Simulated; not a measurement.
# In8Sb3As5: lattice vibrations and screening, part 2 of 3

The task, for In8Sb3As5: find the equilibrium cell, relax to small forces and stress and get the zone-centre modes.

DFT PBEsol, scalar-relativistic, plane waves, PAW. Earlier steps stand in the parts before.

### Step 4. Relaxing cell and atoms

input.yaml reads:

```yaml
crystal:
  lattice:
    - [-6.2576432882, 0.0093736002, 6.2576432882]
    - [-6.2482696879, -6.2482696879, 0.0]
    - [0.0, -6.2482696879, 6.2482696879]
  atoms:
    - { symbol: In, position: [-0.0095736824, 0.5092425728, -0.0089114633] }
    - { symbol: In, position: [-0.0149475185, 0.0049825062, 0.0049825062] }
    - { symbol: In, position: [-0.0095736824, 0.5092425728, 0.5092425728] }
    - { symbol: In, position: [-0.0095736824, -0.0089114633, 0.5092425728] }
    - { symbol: In, position: [0.5132298252, 0.4966427703, -0.0049362978] }
    - { symbol: In, position: [0.5132298252, -0.0049362978, -0.0049362978] }
    - { symbol: In, position: [0.5015555706, 0.4994814765, 0.4994814765] }
    - { symbol: In, position: [0.5132298252, -0.0049362978, 0.4966427703] }
    - { symbol: Sb, position: [0.1264151515, 0.1249940112, 0.1249940112] }
    - { symbol: Sb, position: [0.1264151515, 0.6235968261, 0.1249940112] }
    - { symbol: Sb, position: [0.1264151515, 0.1249940112, 0.6235968261] }
    - { symbol: As, position: [0.1267672342, 0.6244109219, 0.6244109219] }
    - { symbol: As, position: [0.6222947287, 0.1259017571, 0.1259017571] }
    - { symbol: As, position: [0.6247053673, 0.6250270285, 0.1252405756] }
    - { symbol: As, position: [0.6247053673, 0.1252405756, 0.6250270285] }
    - { symbol: As, position: [0.6247053673, 0.6250270285, 0.6250270285] }
basis:
  ecutwfc: 420
kpoints:
  mp_grid: { grid: [6, 6, 6] }
hamiltonian:
  xc: pbesol
scf:
  occupations: { method: gaussian, width: 0.1 }
output:
  forces: true
  stress: true
  eigenvalues: true
relax:
  adjacent_minimum: "off"
  f_tol: 0.005
  max_steps: 80
  cell: { stress_tol: 0.05 }
```

The run is started by

```sh
dft run input.yaml --threads 4 --pin off --max-ram 10240MiB --backend cpu --events-out ev --progress --plain --runs-dir out
```

Standard output:

```text
Warning: RAYON_NUM_THREADS=4 ignored (pool sized by the plan → 4); use --threads N
Engine: dft, x86_64-unknown-linux-gnu
Pseudopotentials: kind: paw
Pseudopotential: In, paw, valence charge 13, recommended cutoff 420 eV (normal), In.paw
Pseudopotential: Sb, paw, valence charge 15, recommended cutoff 420 eV (normal), Sb.paw
Pseudopotential: As, paw, valence charge 15, recommended cutoff 420 eV (normal), As.paw
Functional definition: PBEsol
  exchange = pbesol_x
  correlation = pbesol_c
Crystal: 16 atoms, lattice volume = 488.974 Å³
Basis set: ecut = 420 eV, 9577 PW (Γ), exchange–correlation on 120×120×120 points (8 copies of the dense FFT grid, shifted against one another)
Bands: 135, of which v1, the nominal top of the filled ones, is band 112 counted from 1 (111 counted from 0)
Symmetry: 6 space group operations
Space group: R3m (ITA 160), of the structure as read, at distance tolerance 7.9e-5 Å
k-points: 32 of 216 (time reversal used)
Non-local potential: In, projectors of the file, l = 0: 2, l = 1: 2, l = 2: 2, l = 3: 2
Non-local potential: Sb, projectors of the file, l = 0: 2, l = 1: 2, l = 2: 2, l = 3: 2
Non-local potential: As, projectors of the file, l = 0: 2, l = 1: 2, l = 2: 3, l = 3: 1
PAW form: soft (Blöchl's): semilocal exchange-correlation on the pseudo side does not see the compensation charge
PAW frozen core: In, regenerated for the run's functional, and the local potential with it (the file was generated under x = pbe(κ = 0.804, μ = 0.2195149727645171), c = pbe(β = 0.06672455060314922))
PAW frozen core: Sb, regenerated for the run's functional, and the local potential with it (the file was generated under x = pbe(κ = 0.804, μ = 0.2195149727645171), c = pbe(β = 0.06672455060314922))
PAW frozen core: As, regenerated for the run's functional, and the local potential with it (the file was generated under x = pbe(κ = 0.804, μ = 0.2195149727645171), c = pbe(β = 0.06672455060314922))
PAW one-centre angular grid: In, 590 points (default); XC on 64 Gauss nodes
PAW one-centre angular grid: Sb, 590 points (default); XC on 64 Gauss nodes
PAW one-centre angular grid: As, 590 points (default); XC on 64 Gauss nodes
Initial density: superposition of atomic densities (neutral atoms: chi_scale 0, normalization atom), corrected by the library's trained network
Initial wavefunctions: pseudopotential atomic-orbital guess
Functional: x = pbesol(κ = 0.804, μ = 0.12345679012345678), c = pbesol(β = 0.046)
SCF iter   1: F=—  HF=-87494.776990 eV  |F-HF|=—  |Δ(HF+E_count)|=         —  Δρ=4.38e-3  dr2=1.84e-1  ethr=1.77e-3  ⟨swp⟩=6.0  Hψ=16870  notcnv=0  defer=22
preconditioner: auto → Resta (q_TF=auto, 2.395 Å⁻¹)  ε∞=3.2  [insulator: Δε(μ)=0.208 eV  Ē_g=13.439 eV  σ=0.100 eV  W_gap=0.70  n_scr=112 (ndim 8)  ℏωp=20.2 eV  f_vac=0.107  D(μ)=0.23/eV (n_scr^D=0)  ε∞_Penn≈3.2]
SCF iter   2: F=—  HF=-87494.716849 eV  |F-HF|=—  |Δ(HF+E_count)|=   6.01e-2  Δρ=1.91e-3  dr2=3.10e-2  ethr=8.19e-5  ⟨swp⟩=2.1  Hψ=5621  notcnv=0  defer=45
SCF iter   3: F=—  HF=-87494.710806 eV  |F-HF|=—  |Δ(HF+E_count)|=   6.04e-3  Δρ=5.57e-4  dr2=2.90e-3  ethr=1.38e-5  ⟨swp⟩=2.4  Hψ=7138  notcnv=0  defer=45
SCF iter   4: F=—  HF=-87494.711108 eV  |F-HF|=—  |Δ(HF+E_count)|=   3.01e-4  Δρ=2.70e-4  dr2=6.13e-4  ethr=1.30e-6  ⟨swp⟩=2.0  Hψ=7405  notcnv=0  defer=45
SCF iter   5: F=—  HF=-87494.711541 eV  |F-HF|=—  |Δ(HF+E_count)|=   4.33e-4  Δρ=5.67e-5  dr2=2.29e-5  ethr=2.74e-7  ⟨swp⟩=2.0  Hψ=4846  notcnv=0  defer=45
SCF iter   6: F=—  HF=-87494.711287 eV  |F-HF|=—  |Δ(HF+E_count)|=   2.54e-4  Δρ=2.66e-5  dr2=4.30e-6  ethr=1.02e-8  ⟨swp⟩=2.0  Hψ=7477  notcnv=0  defer=107
SCF iter   7: F=—  HF=-87494.711285 eV  |F-HF|=—  |Δ(HF+E_count)|=   1.73e-6  Δρ=7.89e-6  dr2=3.35e-7  ethr=1.92e-9  ⟨swp⟩=2.0  Hψ=7423  notcnv=0  defer=122
SCF iter   8: F=-87494.711286 eV  HF=-87494.711286 eV  |F-HF|=5.94e-8  |Δ(HF+E_count)|=   4.74e-7  Δρ=3.04e-6  dr2=7.51e-8  ethr=4.46e-11  ⟨swp⟩=12.0  Hψ=23917  notcnv=0
SCF 1 converged in 8 iterations: F = -87494.711286 eV  dr2 = 7.51e-8
relax step   1: F+E_penalty+E_count = -87494.71128579 eV  Δ(F+E_penalty+E_count) = +0.000e0 eV  max|allowed force component| = 1.375e-2 eV/Å  Δτ_max = 0.0000 Å  P = -0.002 GPa  Ω = 488.974 Å³  (8 SCF iters, dr2 threshold 1.00e-7 eV, accepted)
[... 12 lines left out ...]
relax step   2: F+E_penalty+E_count = -87494.71120147 eV  Δ(F+E_penalty+E_count) = +8.433e-5 eV  max|allowed force component| = 1.988e-2 eV/Å  Δτ_max = 0.0072 Å  P = -0.009 GPa  Ω = 489.064 Å³  energy of the carried Pulay correction = -1.697e-5 eV  (6 SCF iters, dr2 threshold 1.18e-8 eV, rejected (line search))
[... 12 lines left out ...]
relax step   3: F+E_penalty+E_count = -87494.71152484 eV  Δ(F+E_penalty+E_count) = -2.390e-4 eV  max|allowed force component| = 2.903e-3 eV/Å  Δτ_max = 0.0035 Å  P = -0.001 GPa  Ω = 488.976 Å³  energy of the carried Pulay correction = -5.113e-7 eV  (8 SCF iters, accepted)
[... 8 lines left out ...]
relax step   4: F+E_penalty+E_count = -87494.71153852 eV  Δ(F+E_penalty+E_count) = -1.369e-5 eV  max|allowed force component| = 2.903e-3 eV/Å  Δτ_max = 0.0000 Å  P = -0.001 GPa  Ω = 488.976 Å³  stress off target by 1.26e-2 GPa  SCF on the basis re-selected at this cell (its energy is not comparable with the rows above)  (4 SCF iters)
basis re-selected at this cell: Δ(F+E_penalty+E_count) = -1.369e-5 eV, ΔP = -0.000 GPa vs the last step (what re-selecting the basis moved, of the pressure what is left beyond the Pulay correction that the steps carried, after the strain that the cell walked since its last selection, with what the two solves' SCF thresholds leave and, on support functions, any second-order correction that the steps lacked; it is no measure of the basis error at this ecutwfc). This SCF's stress stands 1.26e-2 GPa from its target on what of the cell is left free (relax.cell.stress_tol is 5.00e-2 GPa) and its largest allowed force component is 2.90e-3 eV/Å (relax.f_tol is 5.00e-3 eV/Å): within both
SCF converged after 4 iterations
Free energy (F): -87494.711539 eV
Harris-Foulkes:  -87494.711539 eV  (|F-HF|=1.46e-11)
Internal energy: -87494.710199 eV  (E = F + TS)
E sigma→0 (E₀):  -87494.710869 eV
Entropy (-TS):   -0.001339 eV (-0.084 meV/atom)
Fermi energy:    7.455390 eV
--- Per-component energies (eV) ---
  E_band       = -2422.570649
  E_kinetic    = 3085.864210
  E_local      = -26305.106871  (includes V_loc(G=0)·N_el)
  E_nonlocal   = 700.512658
  E_hartree    = 12169.281935
  E_xc         = -2510.619819
  E_vxc        = -1481.523508  (∫ρ·V_xc dr)
  E_paw        = -55142.726196  (= ΣΔE_a)
  E_vpaw       = -2760.881507  (= ΣTr[D̂ρ^β])
  E_aug_tail   = 0.000239  (compensation charges beyond the density's cutoff)
  E_ewald      = -19499.631289
  E_core_change = 7.714934  (= ΣΔE_core)
  E_smearing   = -0.001339  (= −TS)
  E_closure    = 0.000000  (closes the sum)
  Σ components = -87494.711539   (vs F -87494.711539, Δ=0.00e0)
--- Forces (eV/Å), atoms counted from 1 ---
  atom   1  In    -0.00021443     0.00021443    -0.00001714
  atom   2  In     0.00290275    -0.00290275    -0.00290275
  atom   3  In    -0.00021443    -0.00001714     0.00021443
  atom   4  In     0.00001714     0.00021443     0.00021443
  atom   5  In    -0.00008775    -0.00073893    -0.00073893
  atom   6  In     0.00073893     0.00008775    -0.00073893
  atom   7  In    -0.00056330     0.00056330     0.00056330
  atom   8  In     0.00073893    -0.00073893     0.00008775
  atom   9  Sb    -0.00007232     0.00061355     0.00007232
  atom  10  Sb    -0.00061355     0.00007232     0.00007232
  atom  11  Sb    -0.00007232     0.00007232     0.00061355
  atom  12  As    -0.00041063     0.00041063     0.00041063
  atom  13  As    -0.00056302     0.00056302     0.00056302
  atom  14  As    -0.00063007     0.00063007     0.00032580
  atom  15  As    -0.00032580     0.00063007     0.00063007
  atom  16  As    -0.00063007     0.00032580     0.00063007
  max |Σ_I F_I| component: 4.23e-8 eV/Å
--- Stress (GPa, compression-positive) ---
       -0.001266       0.005684       0.005684
        0.005684      -0.001266      -0.005684
        0.005684      -0.005684      -0.001266
  P = ⅓ Tr σ = -0.0013 GPa (-0.013 kbar)
--- Band table (eV; the first three rows and the last of 32) ---
  k-point 0: bands = ["-27.9493", "-27.9491", "-27.9491", "-27.9459", "-27.9459", "-27.9456", "-27.9402", "-27.9401", "-27.9401", "-27.9351", "-27.9351", "-27.9350", "-27.9319", "-27.9318", "-27.9318", "-27.8998", "-27.8976", "-27.8976", "-27.8951", "-27.8951", "-27.8889", "-27.8850", "-27.8850", "-27.8838", "-27.8838", "-20.9384", "-20.9380", "-20.9380", "-20.9324", "-20.9324", "-20.9313", "-20.9304", "-20.9284", "-20.9284", "-20.9140", "-20.9140", "-20.9114", "-20.9092", "-20.9075", "-20.9075", "-7.3296", "-7.3296", "-7.3167", "-7.2595", "-7.2139", "-7.1998", "-7.1998", "-7.1868", "-7.1868", "-7.1702", "-7.1702", "-7.1353", "-7.1353", "-7.1317", "-7.1289", "-7.0913", "-7.0913", "-7.0847", "-7.0796", "-7.0699", "-7.0699", "-7.0670", "-7.0670", "-7.0608", "-7.0407", "-7.0407", "-7.0255", "-7.0255", "-7.0210", "-6.9830", "-6.9675", "-6.9675", "-6.9651", "-6.9651", "-6.9505", "-6.9496", "-6.9414", "-6.9414", "-6.8623", "-6.8623", "-4.2043", "-3.1667", "-3.0208", "-3.0208", "-2.8700", "-2.0565", "-1.4836", "-1.4836", "1.4147", "1.4480", "1.4480", "1.6119", "1.6119", "1.6233", "1.7223", "4.9581", "4.9581", "4.9811", "4.9967", "5.0202", "5.0202", "6.1153", "6.1533", "6.1533", "6.2975", "6.2975", "6.4387", "6.4395", "6.4395", "6.6007", "7.2555", "7.4201", "7.4201", "7.6567", "7.9692", "7.9692", "8.2358", "8.6971", "8.6971", "8.8104", "8.9387", "8.9717", "8.9717", "10.7646", "10.7646", "10.7740", "11.4584", "11.4584", "11.5800", "11.5800", "11.5814", "11.5862", "11.5936", "11.5936", "13.4835"]
[... 3 lines left out ...]
--- Relaxed structure (3 steps of the walk, 2 accepted, 1 SCFs on fresh bases) ---
  F+E_penalty+E_count = -87494.71153852 eV   max|allowed force component| = 2.903e-3 eV/Å   (the final SCF, on the basis selected at the relaxed cell)
  cell:  # Å, volume = 488.9764 Å³
    - [-6.255229319456816, 0.004527879077447325, 6.2552293194568165]
    - [-6.250701440304454, -6.250701440354359, -2.4953696790260407e-11]
    - [2.4953696227403288e-11, -6.250701440354359, 6.250701440304454]
  atoms:
    - { symbol: In, position: [-0.009449953894406726, 0.5092711724271467, -0.009092390959886287] }
    - { symbol: In, position: [-0.01543513291654363, 0.0051450443055145135, 0.005145044305514514] }
    - { symbol: In, position: [-0.009449953894406865, 0.5092711724271468, 0.5092711724271468] }
    - { symbol: In, position: [-0.009449953894406699, -0.009092390959886287, 0.5092711724271467] }
    - { symbol: In, position: [0.5133756844047715, 0.49665798362307156, -0.00501683401392139] }
    - { symbol: In, position: [0.5133756844047718, -0.005016834013921417, -0.005016834013921556] }
    - { symbol: In, position: [0.5019797928415044, 0.499340069052832, 0.4993400690528319] }
    - { symbol: In, position: [0.5133756844047715, -0.005016834013921279, 0.49665798362307145] }
    - { symbol: Sb, position: [0.12616180465579824, 0.12497174335879088, 0.12497174335879091] }
    - { symbol: Sb, position: [0.1261618046557982, 0.6238947086266204, 0.12497174335879094] }
    - { symbol: Sb, position: [0.1261618046557982, 0.12497174335879097, 0.6238947086266203] }
    - { symbol: As, position: [0.12686129887045539, 0.6243795670431818, 0.6243795670431818] }
    - { symbol: As, position: [0.6220608275676808, 0.12597972414410658, 0.12597972414410644] }
    - { symbol: As, position: [0.6247568693128044, 0.6250492898692044, 0.1251445509487878] }
    - { symbol: As, position: [0.6247568693128044, 0.12514455094878796, 0.6250492898692042] }
    - { symbol: As, position: [0.6247568693128044, 0.6250492898692044, 0.625049289869204] }
```


Relaxation path:

| step | energy from step 1 (eV/cell) | largest force component (eV/Å) | pressure (GPa) | volume (Å³) |
| --- | --- | --- | --- | --- |
| 1 | 0.0000 | 0.0138 | 0.00 | 488.97 |
| 2 | 0.0001 | 0.0199 | -0.01 | 489.06 |
| 3 | -0.0002 | 0.0029 | 0.00 | 488.98 |
| 4 | -0.0003 | 0.0029 | 0.00 | 488.98 |

Step 1 is the start. Step 4 repeats the geometry before it on a plane-wave basis chosen anew for that cell, so its energy need not be comparable with the rows above. Step 2 was tried and not accepted.

|  | before | after | change |
| --- | --- | --- | --- |
| a (Å) | 8.850 | 8.846 | 0.0 % |
| b (Å) | 8.836 | 8.840 | 0.0 % |
| c (Å) | 8.836 | 8.840 | 0.0 % |
| β (°) | 60.05 | 60.02 | 0.0 % |
| γ (°) | 60.05 | 60.02 | 0.0 % |
| volume (Å³/atom) | 30.56 | 30.56 | 0.0 % |
| shortest distance (Å) | 2.623 | 2.619 | -0.1 % |
| space group (0.01 Å) | R3m | R3m | same |

The run keeps the 6 symmetry operations of the start, so it could not have lowered the symmetry.

(Part 2 of 3 ends here.)

Cost: 5 timed runs behind this (1 unconverged or failed) lasted 24 s to 1.7 h of wall time each (median 2.4 min), on 4 threads of Intel Xeon Platinum 8488C (Sapphire Rapids) or Intel Xeon at 2.7 GHz. Of these: PBEsol single point, 24 s; PBEsol cell relaxation (3 runs), 2.4 to 5.2 min each. Each time covers all that its run computed. The hosts were shared, so the times are rough. The program was a development build.
